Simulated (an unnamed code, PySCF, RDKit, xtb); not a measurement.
# C2H8NO2Sc: which of the isomers drawn lies lowest?

Which of a sample of isomers of C2H8NO2Sc is the most stable in the gas at 298.15 K, and what are its properties? The sample is small against all isomers, and the most stable one of this formula need not be in it. One structure proposed beforehand is put among the starts (marked given), to see whether the search confirms or beats it.

The funnel: GFN2-xTB relaxations, single points with a density functional, relaxations at PBE0-D4/def2-SVP, harmonic vibrations (at GFN2-xTB), and a last energy at a higher level. All values are calculated.

1 further run of the same task is left out (set aside as unsound or not needed).

### 1 Possible bonding patterns

Isomers were drawn by moving bonds and hydrogen atoms under normal valences; this is a sample, not all of them. O–O, O–halogen and N–halogen bonds and N–N–N chains are not drawn. That gives 1 candidate.

| label | SMILES | spin |
| --- | --- | --- |
| c268 | C[N](C)[Sc]([OH])[OH] | singlet |

Candidates are built by distance geometry, with a force field where one applies, in up to four conformers (letters a to d). 6 more come from a given structure, shaken or with two atoms exchanged.

### 2 Cheap relaxation of all starts

All 10 starts are relaxed the same way. One of them, c945 (given structure with two atoms exchanged), in full:

Contents of start.xyz:

```xyz
14
c945
C     -0.513530    -1.513890     0.861090
C      1.598120    -0.464750     0.681140
N     -0.608720     1.096240    -0.851180
O      0.423650     2.451760    -1.472410
O     -2.368300     1.096230    -1.288740
Sc     0.190870    -0.365770     0.288980
H     -1.572140    -1.490980     0.585860
H     -0.073730    -2.459960     0.500930
H     -0.433260    -1.512810     1.962180
H      2.169390     0.376580     0.276880
H      2.040960    -1.405530     0.310230
H      1.697840    -0.465820     1.780560
H      0.630770     3.259920    -1.942240
H     -3.181900     1.398770    -1.693270
```

Command:

```bash
xtb start.xyz --gfn 2 --opt
```

Log, shortened:

```text
* xtb version 6.7.1
[...]
          :  # basis functions                  38          :
[...]
          :  # electrons                        36          :
[...]
          :  Hamiltonian                  GFN2-xTB          :
[...]
          :  net charge                          0          :
          :  unpaired electrons                  0          :
[...]
   *** convergence criteria satisfied after 32 iterations ***
[...]
   *** GEOMETRY OPTIMIZATION CONVERGED AFTER 72 ITERATIONS ***
[...]
   *** convergence criteria satisfied after 3 iterations ***
[...]
         ::                     SUMMARY                     ::
         :::::::::::::::::::::::::::::::::::::::::::::::::::::
         :: total energy             -20.307524369563 Eh    ::
         :: gradient norm              0.000805730400 Eh/a0 ::
         :: HOMO-LUMO gap              1.171752542041 eV    ::
         ::.................................................::
         :: SCC energy               -20.444905624222 Eh    ::
         :: -> isotropic ES            0.082744900333 Eh    ::
         :: -> anisotropic ES         -0.002560504507 Eh    ::
         :: -> anisotropic XC         -0.004394188594 Eh    ::
         :: -> dispersion             -0.007305015160 Eh    ::
         :: repulsion energy           0.137381254658 Eh    ::
         :: add. restraining           0.000000000000 Eh    ::
         :: total charge              -0.000000000113 e     ::
         :::::::::::::::::::::::::::::::::::::::::::::::::::::
[...]
        18        2.0000           -0.3249876              -8.8434 (HOMO)
        19                         -0.2819265              -7.6716 (LUMO)
[...]
     #   Z          covCN         q      C6AA      α(0)
     1   6          3.556    -0.280    27.422     7.644
     2   6          3.554    -0.280    27.446     7.652
     3   7          2.549    -0.214    25.694     7.528
     4   8          2.319    -0.354    19.920     6.028
     5   8          2.329    -0.359    20.023     6.044
     6  21          3.568     0.650   183.382    19.916
     7   1          0.923     0.052     2.290     2.367
     8   1          0.923     0.027     2.634     2.538
     9   1          0.923     0.045     2.378     2.412
    10   1          0.923     0.041     2.436     2.441
    11   1          0.923     0.025     2.660     2.550
    12   1          0.923     0.041     2.434     2.440
    13   1          0.803     0.302     0.715     1.329
    14   1          0.803     0.303     0.713     1.326
[...]
     #   Z sym  total        # sym  WBO       # sym  WBO       # sym  WBO
 ---------------------------------------------------------------------------
     1   6      3.819 --     8      0.954     7      0.925     9      0.925
                             6      0.858
     2   6      3.801 --    11      0.954    10      0.928    12      0.926
                             6      0.836
     3   7      2.554 --     4      0.967     5      0.959     6      0.541
     4   8      2.190 --     3      0.967    13      0.886     6      0.253
     5   8      2.186 --     3      0.959    14      0.886     6      0.257
     6  21      3.108 --     1      0.858     2      0.836     3      0.541
                             5      0.257     4      0.253
     7   1      0.996 --     1      0.925
     8   1      0.999 --     1      0.954
     9   1      0.997 --     1      0.925
    10   1      0.997 --     2      0.928
[...]
molecular dipole:
                 x           y           z       tot (Debye)
 q only:        0.015       0.352      -0.126
   full:        0.104       0.874      -0.277       2.346
molecular quadrupole (traceless):
[...]
          | TOTAL ENERGY              -20.307524369563 Eh   |
          | GRADIENT NORM               0.000805730400 Eh/α |
          | HOMO-LUMO GAP               1.171752542041 eV   |
           -------------------------------------------------
[...]
```

### 3 The minima found

10 of the 10 relaxations converged; the search merged 6 into others by its test of bonds and energy. 4 distinct structures remain:

| label | start | SMILES after | spin | energy (kcal/mol) |
| --- | --- | --- | --- | --- |
| c268d | drawn | C[N](C)[Sc]([OH])[OH] | singlet | 0.0 |
| c145 | altered | [CH2][N]([CH3])[ScH]([OH])[OH] ‡ | triplet | 42.6 |
| c929 | altered | C[N](C)[Sc]([OH])[OH] | triplet | 64.3 |
| c945 | altered | [CH3][Sc]12([CH3])[OH][N]1[OH]2 ‡ | singlet | 103.0 |

‡ marks the bonded skeleton alone, with all bonds drawn single: no Lewis structure was assigned that passes a check against the bond lengths.

GFN2-xTB has no spin polarisation, so it can't rank spin states and is rough for open shells.

### 4 Second filter: single points

A choice of the minima (the low ones first, few conformers of a pattern, up to a cap) and the lowest that fell apart get a single point at r2SCAN-D4/def2-SVP on the tight-binding geometry, and one at HF/STO-3G for comparison. Some singlets are also tried as triplets at the same geometry (label ending in t). The first, c268d:

Contents of input.yaml:

```yaml
crystal:
  periodic: [false, false, false]
  atoms:
    - {symbol: C, position_ang: [0.816070, 2.920254, 1.054054]}
    - {symbol: C, position_ang: [-0.950676, 2.148881, 2.424125]}
    - {symbol: "N", position_ang: [-0.400058, 2.104817, 1.068298]}
    - {symbol: O, position_ang: [-2.708025, 0.130375, -0.319017]}
    - {symbol: O, position_ang: [-0.397509, 1.139918, -2.130752]}
    - {symbol: Sc, position_ang: [-1.185681, 1.100830, -0.497830]}
    - {symbol: H, position_ang: [1.268187, 2.917601, 0.057857]}
    - {symbol: H, position_ang: [1.552429, 2.533603, 1.779018]}
    - {symbol: H, position_ang: [0.590490, 3.962606, 1.338628]}
    - {symbol: H, position_ang: [-1.182529, 3.187725, 2.717442]}
    - {symbol: H, position_ang: [-1.866395, 1.552962, 2.486414]}
    - {symbol: H, position_ang: [-0.221129, 1.756701, 3.154170]}
    - {symbol: H, position_ang: [-3.430137, -0.432509, -0.600605]}
    - {symbol: H, position_ang: [-0.280550, 0.938349, -3.059427]}
basis:
  gaussian:
    orbitals: def2-SVP
hamiltonian:
  xc: r2scan
  dispersion: d4
scf:
  lower_state_search: off
output: {orbitals: {seedname: orbitals}}
```

Command:

```bash
dft run input.yaml --threads 2 --pin off --max-ram 6090MiB --events-out events.jsonl --progress --plain --runs-dir runs
```

Log, shortened:

```text
Warning: RAYON_NUM_THREADS=2 ignored (pool sized by the plan → 2); use --threads N
Functional definition: r2SCAN
  name "r2SCAN"
[...]
1620 factors; their error is unknown
[...]
mean field -28478.86514959 eV, -1046.5789905792 hartree, gradient 9.1e-6 eV, S^2 0.000000; 0 other end points of the search recorded, 0 dependent functions left out
reference -28478.86518155 eV, -1046.5789917539 hartree; 32, 32 occupied and 109, 109 virtual orbitals, 1620 factors
Total energy: -28478.93823021 eV, -1046.5816762427 hartree
Checks for a lower state left out: stability, starts, cluster_reference, orbital_swaps, neighbouring_geometries, increment
```

Wall time 4.8 s (2 threads of Arm Neoverse V2, shared host); peak memory 0.19 GiB.

Relative energies in kcal/mol, each column from its lowest structure that stays in one piece:

| label | SMILES | spin | GFN2-xTB | HF/STO-3G | r2SCAN-D4/def2-SVP |
| --- | --- | --- | --- | --- | --- |
| c268d | C[N](C)[Sc]([OH])[OH] | singlet | 0.0 | 0.0 | 0.0 |
| c929 | C[N](C)[Sc]([OH])[OH] | triplet | 64.3 | 78.8 | 63.4 |
| c145 | [CH2][N]([CH3])[ScH]([OH])[OH] ‡ | triplet | 42.6 | 121.2 | 106.6 |
| c945 | [CH3][Sc]12([CH3])[OH][N]1[OH]2 ‡ | singlet | 103.0 | 157.7 | 153.8 |
| c945t | [CH3][Sc]12([CH3])[OH][N]1[OH]2 ‡ | triplet | – | – | 216.7 |

‡ marks the bonded skeleton alone, with all bonds drawn single: no Lewis structure was assigned that passes a check against the bond lengths.

### 5 Relaxing the best candidates

3 candidates are relaxed at PBE0-D4/def2-SVP (chosen among the lowest in one piece, with other spins of them). The first, c268d:

Changes to input.yaml since step 4:

```diff
@@ -18,9 +18,5 @@
 basis:
-  gaussian:
-    orbitals: def2-SVP
-hamiltonian:
-  xc: r2scan
-  dispersion: d4
-scf:
-  lower_state_search: off
-output: {orbitals: {seedname: orbitals}}
+  gaussian: {orbitals: def2-SVP}
+scf: {lower_state_search: off}
+relax: {f_tol: 0.006}
+hamiltonian: {xc: {name: PBE0}, dispersion: d4}
```

Command:

```bash
dft run input.yaml --threads 2 --pin off --max-ram 6090MiB --events-out events.jsonl --progress --plain --runs-dir runs
```

Log, shortened:

```text
Warning: RAYON_NUM_THREADS=2 ignored (pool sized by the plan → 2); use --threads N
[...]
Functional definition: PBE0
  name "PBE0"
[...]
1604 factors; integrals over basis functions are off by at most 3.4e-4 eV
[...]
mean field -28469.95514289 eV, -1046.2515538723 hartree, gradient 7.3e-6 eV, S^2 0.000000; 0 other end points of the search recorded, 0 dependent functions left out
[...]
reference -28469.95520769 eV, -1046.2515562540 hartree; 32, 32 occupied and 109, 109 virtual orbitals, 1604 factors
relax step   1: F+E_penalty+E_count = -28470.18965526 eV  Δ(F+E_penalty+E_count) = +0.000e0 eV  max|allowed force component| = 1.238e0 eV/Å  Δτ_max = 0.0000 Å  (16 SCF iters, accepted)
[...]
relax step   7: F+E_penalty+E_count = -28470.35987800 eV  Δ(F+E_penalty+E_count) = -2.421e-4 eV  max|allowed force component| = 7.582e-3 eV/Å  Δτ_max = 0.0052 Å  (15 SCF iters, accepted)
[...]
Atom 5 at    -1.183892     1.107191    -0.491060 Å, force    -0.000158    -0.000350    -0.000248 eV/Å
Atom 6 at     1.205864     2.847184    -0.051632 Å, force    -0.000328     0.000175     0.001222 eV/Å
Atom 7 at     1.579418     2.513603     1.660353 Å, force     0.000629     0.001204    -0.000538 eV/Å
Atom 8 at     0.617804     3.944280     1.225979 Å, force     0.001025    -0.000179    -0.000172 eV/Å
Atom 9 at    -1.274706     3.119635     2.700167 Å, force    -0.000156    -0.000699     0.000850 eV/Å
Atom 10 at    -1.916919     1.486419     2.380946 Å, force     0.001006     0.000758     0.000225 eV/Å
Atom 11 at    -0.312870     1.689055     3.134414 Å, force    -0.001139     0.000449     0.000873 eV/Å
Atom 12 at    -3.533718    -0.389323    -0.217223 Å, force    -0.000945    -0.000658     0.000133 eV/Å
Atom 13 at     0.046528     1.170577    -3.005095 Å, force     0.000261    -0.000185    -0.000936 eV/Å
Dipole moment:    -0.130559    -0.167231    -0.262172 e Å
Checks for a lower state left out: stability, starts, cluster_reference, orbital_swaps, neighbouring_geometries, increment
```

Run time: 44 s. Hardware: 2 threads of Arm Neoverse V2, shared host; peak memory 0.36 GiB.

Energy change by step (eV): 0.0000, -0.1290, -0.1651, -0.1643, -0.1676, -0.1700, -0.1702, -0.1702.

After the run. Bond lengths: C1–N3 1.438 Å, C2–N3 1.438 Å, N3–Sc6 1.984 Å, O4–Sc6 1.866 Å, O5–Sc6 1.866 Å, C1–H7 1.103 Å, C1–H8 1.111 Å, C1–H9 1.111 Å, C2–H10 1.111 Å, C2–H11 1.103 Å, C2–H12 1.111 Å, O4–H13 0.956 Å, O5–H14 0.956 Å. Some angles: C1–N3–C2 112.9°, C1–N3–Sc6 123.5°, C2–N3–Sc6 123.5°, N3–Sc6–O4 115.8°, N3–Sc6–O5 115.8°, O4–Sc6–O5 128.3°, N3–C1–H7 110.7°, N3–C1–H8 112.5°, N3–C1–H9 112.5°, N3–C2–H10 112.5°.

### 6 The relaxed candidates

| label | spin | r2SCAN-D4/def2-SVP (kcal/mol) | PBE0-D4/def2-SVP, relaxed (kcal/mol) | time | note |
| --- | --- | --- | --- | --- | --- |
| c268d | singlet | 0.0 | 0.0 | 44 s |  |
| c929 | triplet | 63.4 | 61.4 | 5.7 min |  |
| c145 | triplet | 106.6 | 65.8 | 12 min | rearranged to [CH2][NH]([CH3])[Sc]([OH])[OH] ‡ |

‡ marks the bonded skeleton alone, with all bonds drawn single: no Lewis structure was assigned that passes a check against the bond lengths.

c268d: Bond lengths: C1–N3 1.438 Å, C2–N3 1.438 Å, N3–Sc6 1.984 Å, O4–Sc6 1.866 Å, O5–Sc6 1.866 Å, C1–H7 1.103 Å, C1–H8 1.111 Å, C1–H9 1.111 Å, C2–H10 1.111 Å, C2–H11 1.103 Å, C2–H12 1.111 Å, O4–H13 0.956 Å, O5–H14 0.956 Å. Some angles: C1–N3–C2 112.9°, C1–N3–Sc6 123.5°, C2–N3–Sc6 123.5°, N3–Sc6–O4 115.8°, N3–Sc6–O5 115.8°, O4–Sc6–O5 128.3°, N3–C1–H7 110.7°, N3–C1–H8 112.5°, N3–C1–H9 112.5°, N3–C2–H10 112.5°.

c929: Bond lengths: C1–N3 1.426 Å, C2–N3 1.426 Å, N3–Sc6 2.271 Å, O4–Sc6 1.880 Å, O5–Sc6 1.880 Å, C1–H7 1.099 Å, C1–H8 1.106 Å, C1–H9 1.109 Å, C2–H10 1.099 Å, C2–H11 1.106 Å, C2–H12 1.109 Å, O4–H13 0.956 Å, O5–H14 0.956 Å. Some angles: C1–N3–C2 117.4°, C1–N3–Sc6 121.3°, C2–N3–Sc6 121.3°, N3–Sc6–O4 101.8°, N3–Sc6–O5 101.8°, O4–Sc6–O5 140.8°, N3–C1–H7 109.7°, N3–C1–H8 111.7°, N3–C1–H9 109.4°, N3–C2–H10 109.7°.

c145: Bond lengths: C1–N3 1.404 Å, C2–N3 1.465 Å, N3–Sc6 2.354 Å, O4–Sc6 1.880 Å, O5–Sc6 1.863 Å, N3–H7 1.026 Å, C1–H8 1.091 Å, C1–H9 1.091 Å, C2–H10 1.098 Å, C2–H11 1.103 Å, C2–H12 1.099 Å, O4–H13 0.956 Å, O5–H14 0.956 Å. Some angles: C1–N3–C2 117.4°, C1–N3–Sc6 110.5°, C2–N3–Sc6 109.6°, N3–Sc6–O4 98.4°, N3–Sc6–O5 121.5°, O4–Sc6–O5 135.1°, C1–N3–H7 111.0°, C2–N3–H7 110.6°, Sc6–N3–H7 95.6°, N3–C1–H8 117.1°.

### 7 Vibrations and thermal terms

The lowest few go on as finalists. In this search the thermal terms come from GFN2-xTB at its own nearest minimum. The first, c268d:

Contents of start.xyz:

```xyz
14
c268d
C      0.788845     2.876749     0.968924
C     -0.999126     2.097646     2.361719
N     -0.413501     2.092749     1.048811
O     -2.752421     0.157562    -0.145720
O     -0.246820     1.248785    -2.098208
Sc    -1.183892     1.107191    -0.491060
H      1.205864     2.847184    -0.051632
H      1.579418     2.513603     1.660353
H      0.617804     3.944280     1.225979
H     -1.274706     3.119635     2.700167
H     -1.916919     1.486419     2.380946
H     -0.312870     1.689055     3.134414
H     -3.533718    -0.389323    -0.217223
H      0.046528     1.170577    -3.005095
```

Command:

```bash
xtb start.xyz --gfn 2 --ohess tight
```

Log, shortened:

```text
* xtb version 6.7.1
[...]
          :  # basis functions                  38          :
[...]
          :  # electrons                        36          :
[...]
          :  Hamiltonian                  GFN2-xTB          :
[...]
          :  net charge                          0          :
          :  unpaired electrons                  0          :
[...]
   *** convergence criteria satisfied after 17 iterations ***
[...]
   *** GEOMETRY OPTIMIZATION CONVERGED AFTER 15 ITERATIONS ***
[...]
   *** convergence criteria satisfied after 3 iterations ***
[...]
         ::                     SUMMARY                     ::
         :::::::::::::::::::::::::::::::::::::::::::::::::::::
         :: total energy             -20.471724533735 Eh    ::
         :: gradient norm              0.000066026721 Eh/a0 ::
         :: HOMO-LUMO gap              1.141014767545 eV    ::
         ::.................................................::
         :: SCC energy               -20.649928699849 Eh    ::
         :: -> isotropic ES            0.147735630033 Eh    ::
         :: -> anisotropic ES          0.006179447062 Eh    ::
         :: -> anisotropic XC         -0.005409969238 Eh    ::
         :: -> dispersion             -0.007560684098 Eh    ::
         :: repulsion energy           0.178204166114 Eh    ::
         :: add. restraining           0.000000000000 Eh    ::
         :: total charge              -0.000000000036 e     ::
         :::::::::::::::::::::::::::::::::::::::::::::::::::::
[...]
        18        2.0000           -0.3183512              -8.6628 (HOMO)
        19                         -0.2764192              -7.5217 (LUMO)
[...]
molecular dipole:
                 x           y           z       tot (Debye)
 q only:        0.168       0.215       0.336
   full:       -0.107      -0.138      -0.215       0.703
molecular quadrupole (traceless):
[...]
          | TOTAL ENERGY              -20.471724533739 Eh   |
          | TOTAL ENTHALPY            -20.359564691069 Eh   |
          | TOTAL FREE ENERGY         -20.407198663740 Eh   |
          | GRADIENT NORM               0.000066039618 Eh/α |
[...]
```

### 8 Zero-point energy and free-energy terms

As xtb prints them, at 298.15 K, with its own treatment of low modes:

| label | SMILES | spin | lowest mode (cm⁻¹) | zero-point (kcal/mol) | G − E (kcal/mol) |
| --- | --- | --- | --- | --- | --- |
| c268d | C[N](C)[Sc]([OH])[OH] | singlet | 49 | 62.8 | 40.5 |
| c929 | C[N](C)[Sc]([OH])[OH] | triplet | 29i | 61.7 | 39.2 |
| c145 | [CH2][NH]([CH3])[Sc]([OH])[OH] ‡ | triplet | 47 | 62.4 | 39.7 |

‡ marks the bonded skeleton alone, with all bonds drawn single: no Lewis structure was assigned that passes a check against the bond lengths.

c929 keeps an imaginary mode, a small one that points to a nearly free motion; the harmonic terms are rough for it.

### 9 Energies at the top level

Each finalist gets a single point at CCSD(T)/def2-SVP + MP2/def2-TZVPP - MP2/def2-SVP.

c268d, CCSD(T)/def2-SVP:

Contents of input.yaml:

```yaml
crystal:
  periodic: [false, false, false]
  atoms:
    - {symbol: C, position_ang: [0.788845, 2.876749, 0.968924]}
    - {symbol: C, position_ang: [-0.999126, 2.097646, 2.361719]}
    - {symbol: N, position_ang: [-0.413501, 2.092749, 1.048811]}
    - {symbol: O, position_ang: [-2.752421, 0.157562, -0.145720]}
    - {symbol: O, position_ang: [-0.246820, 1.248785, -2.098208]}
    - {symbol: Sc, position_ang: [-1.183892, 1.107191, -0.491060]}
    - {symbol: H, position_ang: [1.205864, 2.847184, -0.051632]}
    - {symbol: H, position_ang: [1.579418, 2.513603, 1.660353]}
    - {symbol: H, position_ang: [0.617804, 3.944280, 1.225979]}
    - {symbol: H, position_ang: [-1.274706, 3.119635, 2.700167]}
    - {symbol: H, position_ang: [-1.916919, 1.486419, 2.380946]}
    - {symbol: H, position_ang: [-0.312870, 1.689055, 3.134414]}
    - {symbol: H, position_ang: [-3.533718, -0.389323, -0.217223]}
    - {symbol: H, position_ang: [0.046528, 1.170577, -3.005095]}
basis:
  gaussian: {orbitals: def2-SVP}
correlation: {method: ccsd_t, frozen_orbitals: {Sc: 5, H: 0, O: 1, C: 1, "N": 1}}
```

Command:

```bash
dft run input.yaml --threads 2 --pin off --max-ram 6090MiB --events-out events.jsonl --progress --plain --runs-dir runs
```

Log, shortened:

```text
Warning: RAYON_NUM_THREADS=2 ignored (pool sized by the plan → 2); use --threads N
Functional definition: HF
  name "HF"
[...]
1458 factors; integrals over basis functions are off by at most 1.6e-3 eV
[...]
mean field -28413.31560914 eV, -1044.1700893990 hartree, gradient 1.4e-6 eV, S^2 0.000000; 0 other end points of the search recorded, 0 dependent functions left out
10 core orbitals not correlated: weight in the atoms' cores, before any rotation towards them, 1.000 or more for the frozen orbitals, at most 0.000 for the correlated occupied ones
reference -28413.31560914 eV, -1044.1700893990 hartree; 22, 22 occupied and 109, 109 virtual orbitals, 1458 factors
second order -28.87589675 eV of doubles, -0.00000000 eV of singles
cycle   1  -29.44908373 eV  change   -5.7e-1 eV  update   1.4e-1
[...]
cycle  10  -30.36367364 eV  change   -1.4e-5 eV  update   2.2e-5
perturbative correction -0.84024620 eV, -0.0308784782 hartree
Total energy: -28444.51952898 eV, -1045.3168123023 hartree
```

It took 75 s on 2 threads of Arm Neoverse V2, shared host; peak memory 1.2 GiB.

### 10 c268d at MP2/def2-TZVPP

Changes to input.yaml since step 9:

```diff
@@ -18,3 +18,6 @@
 basis:
-  gaussian: {orbitals: def2-SVP}
-correlation: {method: ccsd_t, frozen_orbitals: {Sc: 5, H: 0, O: 1, C: 1, "N": 1}}
+  gaussian:
+    orbitals: def2-TZVPP
+correlation:
+  method: mp2
+  frozen_orbitals: {Sc: 5, H: 0, O: 1, C: 1, "N": 1}
```

Command:

```bash
dft run input.yaml --threads 2 --pin off --max-ram 6090MiB --events-out events.jsonl --progress --plain --runs-dir runs
```

Log:

```text
Warning: RAYON_NUM_THREADS=2 ignored (pool sized by the plan → 2); use --threads N
[... 2 set-up lines as earlier in the session ...]
  exchange = exact_x
  correlation = 0
2029 factors; integrals over basis functions are off by at most 1.1e-3 eV
mean field evaluation 1: about -28415.3060 eV, gradient 7.2e1 eV
mean field evaluation 2: about -28415.5220 eV, gradient 7.2e1 eV
mean field evaluation 4: about -28425.1648 eV, gradient 4.4e0 eV
mean field evaluation 8: about -28425.2738 eV, gradient 3.0e-1 eV
mean field evaluation 16: about -28425.2744 eV, gradient 1.9e-6 eV
mean field -28425.27438043 eV, -1044.6095661380 hartree, gradient 1.9e-6 eV, S^2 0.000000; 0 other end points of the search recorded, 0 dependent functions left out
10 core orbitals not correlated: weight in the atoms' cores, before any rotation towards them, 1.000 or more for the frozen orbitals, at most 0.000 for the correlated occupied ones
reference -28425.27438043 eV, -1044.6095661380 hartree; 22, 22 occupied and 299, 299 virtual orbitals, 2029 factors
second order -36.99541725 eV of doubles, -0.00000000 eV of singles
Total energy: -28462.26979768 eV, -1045.9691226455 hartree
```

Wall time 20 s (2 threads of Arm Neoverse V2, shared host); peak memory 1.1 GiB.

(Part 1 of 2 ends here.)
